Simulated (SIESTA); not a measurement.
Input of a SIESTA 5.4.2 run:

File SiSe.fdf:

```
SystemName                      SiSe
SystemLabel                     SiSe
NumberOfSpecies                 2
NumberOfAtoms                   2
%block ChemicalSpeciesLabel
  1  14 Si
  2  34 Se
%endblock ChemicalSpeciesLabel
%include structure.fdf

%block kgrid.MonkhorstPack
    9   0   0  0.0
    0   9   0  0.0
    0   0   7  0.0
%endblock kgrid.MonkhorstPack
XC.Functional                   GGA
XC.Authors                      PBE
PAO.BasisSize                   DZP
PAO.EnergyShift                 0.003 Ry
Mesh.Cutoff                     500 Ry
OccupationFunction              FD
ElectronicTemperature           0.05 eV
MaxSCFIterations                120
SCF.MustConverge                false
SCF.Mixer.Method                Pulay
SCF.Mixer.Weight                0.25
SCF.Mixer.History               8
SCF.DM.Tolerance                5.0e-05
SCF.H.Tolerance                 1.0e-03 eV
WriteForces                     true
Charge.Mulliken                 end
MD.TypeOfRun                    Broyden
MD.Steps                        40
MD.MaxForceTol                  0.04 eV/Ang
MD.MaxDispl                     0.1 Ang
WriteCoorStep                   true
AtomCoorFormatOut               Fractional
MD.VariableCell                 true
MD.MaxStressTol                 0.1 GPa
Target.Pressure                 20 GPa
%block PAO.Basis
  Se 4
  n=4 0 2
    5.139 0.000
  n=4 1 2
    6.735 0.000
  n=3 2 2
    2.657 0.000
  n=4 2 1
    6.735
%endblock PAO.Basis
```

File structure.fdf:

```
LatticeConstant                 1.0 Ang
%block LatticeVectors
     3.5952000000     0.0000000000     0.0000000000
    -1.7976000000     3.1135300000     0.0000000000
     0.0000000000     0.0000000000     3.5987300000
%endblock LatticeVectors
AtomicCoordinatesFormat         Fractional
%block AtomicCoordinatesAndAtomicSpecies
     0.6666700000     0.3333300000     0.5000000000  1  Si
     0.0000000000     0.0000000000     0.0000000000  2  Se
%endblock AtomicCoordinatesAndAtomicSpecies
```

Potentials or basis: PseudoDojo 0.4 standard (PBE files), DZP (energy shift 0.003 Ry; two zetas on semicore shells).

The run is started by

```console
$ siesta < SiSe.fdf > SiSe.out 2>&1
```

Q: Estimate the space group after relaxing (to 0.05 Å).

A: P-6m2 (No. 187).

Q: Predict the relaxed cell.

A: a = 3.255 Å, b = 3.255 Å, c = 3.566 Å, α = 90.00°, β = 90.00°, γ = 120.03°.

Step by step:
```
step  energy change (eV)  largest force (eV/Å)  pressure (GPa)  volume (Å³)
   1              0.0000                0.0001            3.44        40.28
   2              0.0099                0.0000            4.09        39.87
   3              0.5299                0.0005           22.11        32.72
   4             -0.0188                0.0003            1.72        41.25
   5             -0.0132                0.0006            2.24        40.77
   6              0.5322                0.0011           21.27        32.41
   7              0.4688                0.0006           19.40        32.91
   8              0.5025                0.0007           20.36        32.63
   9              0.4926                0.0002           20.03        32.71
```

Caveat: the volume moved by over 15 %; the basis of atomic orbitals isn't converged, which shifts pressures, moduli and gaps.

Time and hardware: the PBE cell relaxation behind this (2 atoms in its input) needed 3.4 min on one thread of Arm Neoverse V2. The host was shared with other jobs, which can slow a run.
